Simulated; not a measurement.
# FeSi3N3: one candidate of a structure search, part 2 of 2

The task: take a trial cell of FeSi3N3 to zero force and stress.

DFT PBE, scalar-relativistic, plane waves, PAW. The steps go on from the part before.

## 4. Full relaxation

The end of the coarse run is made exact in the group found at a tolerance of 0.06 Å and reduced to its primitive cell.

input.yaml reads:

```yaml
crystal:
  lattice:
    - [3.8309072626, 0.0, 0.0]
    - [-1.9154536313, 3.317663009, 0.0]
    - [0.0, 0.0, 9.8908818695]
  atoms:
    - { symbol: Fe, position: [0.0, 0.0, 0.0], spin: 1.71 }
    - { symbol: Si, position: [0.0, 0.0, 0.5] }
    - { symbol: Si, position: [0.0, 0.0, 0.7354178923] }
    - { symbol: Si, position: [0.0, 0.0, 0.2645821077] }
    - { symbol: "N", position: [0.5, 0.0, 0.0] }
    - { symbol: "N", position: [0.0, 0.5, 0.0] }
    - { symbol: "N", position: [0.5, 0.5, 0.0] }
basis:
  ecutwfc: 420
kpoints:
  mp_grid: { grid: [12, 12, 4] }
hamiltonian:
  xc: pbe
scf:
  occupations: { method: gaussian, width: 0.1 }
output:
  forces: true
  stress: true
  eigenvalues: true
  populations: true
magnetization:
  spin_polarized: true
relax:
  adjacent_minimum: "off"
  f_tol: 0.01
  max_steps: 80
  cell: { stress_tol: 0.05 }
```

Command:

```sh
dft run input.yaml --threads 1 --pin off --max-ram 2560MiB --backend cpu --events-out ev --progress --plain --runs-dir out
```

The log of the run, shortened:

```text
Warning: RAYON_NUM_THREADS=1 ignored (pool sized by the plan → 1); use --threads N
[...]
Pseudopotentials: kind: paw
Pseudopotential: Fe, paw, valence charge 16, recommended cutoff 420 eV (normal), Fe.paw
Pseudopotential: Si, paw, valence charge 4, recommended cutoff 420 eV (normal), Si.paw
Pseudopotential: N, paw, valence charge 5, recommended cutoff 420 eV (normal), N.paw
Functional definition: PBE
[...]
Crystal: 7 atoms, lattice volume = 125.710 Å³
Basis set: ecut = 420 eV, 2445 PW (Γ), exchange–correlation on 54×54×144 points (8 copies of the dense FFT grid, shifted against one another)
Bands: 30, of which v1, the nominal top of the filled ones, is band 22 counted from 1 (21 counted from 0)
Symmetry: 24 space group operations
Space group: P6/mmm (ITA 191), of the structure as read, at distance tolerance 5.0e-5 Å
[...]
  cell:  # Å, volume = 125.8278 Å³
    - [3.8542338632175714, 0.0, 0.0]
    - [-1.9271169316087857, 3.3378644376726543, 0.0]
    - [0.0, 0.0, 9.780694944744742]
  atoms:
    - { symbol: Fe, position: [-1.9930579334985719e-35, 6.068554696192854e-36, 0.0] }
    - { symbol: Si, position: [2.5963063797030083e-35, 2.9122583657708417e-35, 0.49999999999999994] }
    - { symbol: Si, position: [-4.578278069770731e-35, -4.956346273225125e-35, 0.7377196474004951] }
    - { symbol: Si, position: [2.229587415430857e-35, -4.956346273225125e-35, 0.2622803525995047] }
    - { symbol: N, position: [0.49999999999999994, 8.487338062646943e-36, 0.0] }
    - { symbol: N, position: [2.7755575615628914e-17, 0.5, 0.0] }
    - { symbol: N, position: [0.5, 0.5, 0.0] }
--- Löwdin populations: 7 sites ---
  site symbol       q [e]    m [muB]
     0     Fe     15.1625     1.8654
     1     Si      3.8967     0.0347
     2     Si      3.9311     0.0145
     3     Si      3.9311     0.0145
     4      N      5.2762     0.2802
     5      N      5.2762     0.2802
     6      N      5.2762     0.2802
  spilling = 0.005814 (of n_electrons = 43.000000)
```

It took 5.9 min on 1 thread of Arm Neoverse N1, shared host; peak memory 0.62 GiB.

Relaxation path:

```
step  energy from step 1 (eV/cell)  largest force component (eV/Å)  pressure (GPa)  volume (Å³)
   1                        0.0000                          0.0190            0.42       125.71
   2                       -0.0049                          0.0293            0.36       125.61
   3                       -0.0088                          0.0011           -0.03       125.83
   4                       -0.0089                          0.0012           -0.01       125.83
   5                       -0.0089                          0.0011           -0.01       125.83
```

Step 1 is the start. Step 5 repeats the geometry before it on a plane-wave basis chosen anew for that cell, so its energy need not be comparable with the rows above.

|  | before | after | change |
| --- | --- | --- | --- |
| a (Å) | 3.831 | 3.854 | +0.6 % |
| b (Å) | 3.831 | 3.854 | +0.6 % |
| c (Å) | 9.891 | 9.781 | -1.1 % |
| volume (Å³/atom) | 17.96 | 17.98 | +0.1 % |
| shortest distance (Å) | 1.915 | 1.927 | +0.6 % |
| space group (0.01 Å) | P6/mmm | P6/mmm | same |

Forces and stress were held to the start's 24 operations: a distortion of lower symmetry was not tested.

By site:

```tsv
atom	moment in the atom's sphere (μB)	Löwdin electrons
Fe1	1.84	15.16
Si2	0.02	3.90
Si3	0.00	3.93
Si4	0.00	3.93
N5	0.20	5.28
N6	0.20	5.28
N7	0.20	5.28
```

The Löwdin counts miss 0.25 of the 43 electrons, which the atomic orbitals do not span, so they are no charges.

## 5. Variant: xc lda, occupations.method methfessel_paxton, occupations.width 0.15, ecutwfc left out

input.yaml reads:

```yaml
crystal:
  lattice:
    - [3.8542338632, 0.0, 0.0]
    - [-1.9271169316, 3.3378644377, 0.0]
    - [0.0, 0.0, 9.7806949447]
  atoms:
    - { symbol: Fe, position: [0.0, 0.0, 0.0], spin: 1.71 }
    - { symbol: Si, position: [0.0, 0.0, 0.5] }
    - { symbol: Si, position: [0.0, 0.0, 0.7377196474] }
    - { symbol: Si, position: [0.0, 0.0, 0.2622803526] }
    - { symbol: "N", position: [0.5, 0.0, 0.0] }
    - { symbol: "N", position: [0.0, 0.5, 0.0] }
    - { symbol: "N", position: [0.5, 0.5, 0.0] }
kpoints:
  mp_grid: { grid: [12, 12, 4] }
hamiltonian:
  xc: lda
scf:
  occupations: { method: methfessel_paxton, width: 0.15 }
output:
  forces: true
  eigenvalues: true
  stress: true
magnetization:
  spin_polarized: true
```

Command:

```sh
dft run input.yaml --threads 1 --pin off --max-ram 2560MiB --backend cpu --events-out ev --progress --plain --runs-dir out
```

The log of the run, shortened:

```text
Warning: RAYON_NUM_THREADS=1 ignored (pool sized by the plan → 1); use --threads N
[...]
[... 4 set-up lines as earlier in the session ...]
Functional definition: SPW92
[...]
Crystal: 7 atoms, lattice volume = 125.828 Å³
Basis set: ecut = 420 eV, 2481 PW (Γ)
Bands: 30, of which v1, the nominal top of the filled ones, is band 22 counted from 1 (21 counted from 0)
[... 2 set-up lines as earlier in the session ...]
Magnetic group: BNS 191.233 (UNI 1463), of the structure as read, at distance tolerance 5.0e-5 Å
k-points: 57 of 576
[...]
Starting moments: Σ|m| = 1.71 μB on 1 of 7 sites
[...]
Magnetization: 2.6016 μB (22.8008 up, 20.1992 down)
Absolute magnetization: 2.6758 μB (∫|ρ↑−ρ↓|, with the PAW one-centre terms)
Spin contamination: 0.0985 ħ² per cell (⟨S²⟩ above its minimum at these occupations)
[...]
Free energy (F): -7353.883722 eV
[...]
E sigma→0 (E₀):  -7353.884429 eV
Entropy (-TS):   0.002827 eV (0.404 meV/atom)
Fermi energy:    4.906130 eV
[...]
--- Forces (eV/Å), atoms counted from 1 ---
  atom   1  Fe     0.00000000     0.00000000     0.00000000
  atom   2  Si     0.00000000    -0.00000000     0.00000000
  atom   3  Si     0.00000000     0.00000000     0.15377259
  atom   4  Si     0.00000000    -0.00000000    -0.15377259
  atom   5  N      0.00000000     0.00000000     0.00000000
  atom   6  N      0.00000000     0.00000000     0.00000000
  atom   7  N      0.00000000     0.00000000     0.00000000
[...]
--- Stress (GPa, compression-positive) ---
       -6.443419       0.000000       0.000000
       -0.000000      -6.443419       0.000000
        0.000000       0.000000      -3.449335
  P = ⅓ Tr σ = -5.4454 GPa (-54.454 kbar)
--- Band table (eV; the first three rows and the last of 114) ---
[...]
```

It took 98 s on 1 thread of Arm Neoverse N1, shared host; peak memory 0.58 GiB.

```tsv
run	ending	energy change	pressure (GPa)	gap (eV)	abs. moment (μB)	force (eV/Å)	cycles	time
step 4	converged	-	0.0	0.00	2.93	0.00	-	5.9 min
variant	converged	not comparable	-5.4	0.00	2.68	0.15	19	98 s
```

A change of functional puts the total energy on another scale; the pressure goes from 0.0 to -5.4 GPa, the absolute moment goes from 2.93 to 2.68 μB and the largest force goes from 0.00 to 0.15 eV/Å. The smearing changed too.

## 6. Summary of results

What follows sums up all 2 parts. Changes of volume or cell count from the first structure of part 1.

| quantity | value |
| --- | --- |
| symmetry at the end (tolerance 0.05 Å) | space group P6/mmm (No. 191) |
| conventional cell | a = 3.854 Å, b = 3.854 Å, c = 9.781 Å, α = 90.00°, β = 90.00°, γ = 120.00° |
| volume | 17.98 Å³/atom |
| energy over the elements (uncorrected; H, N, O, F and Cl as molecules) | +1.99 eV/atom |
| gap on the mesh | none (metal) |
| total moment | 2.78 μB/cell |

What this shows: The space group P6/mmm (No. 191) is kept, and the volume per atom grows by 43.8 % from the first guess. The formation energy is positive, so the separate elements lie lower. No finished test with a distortion of lower symmetry is shown, so the end may be a saddle point. Other magnetic orders were not searched.
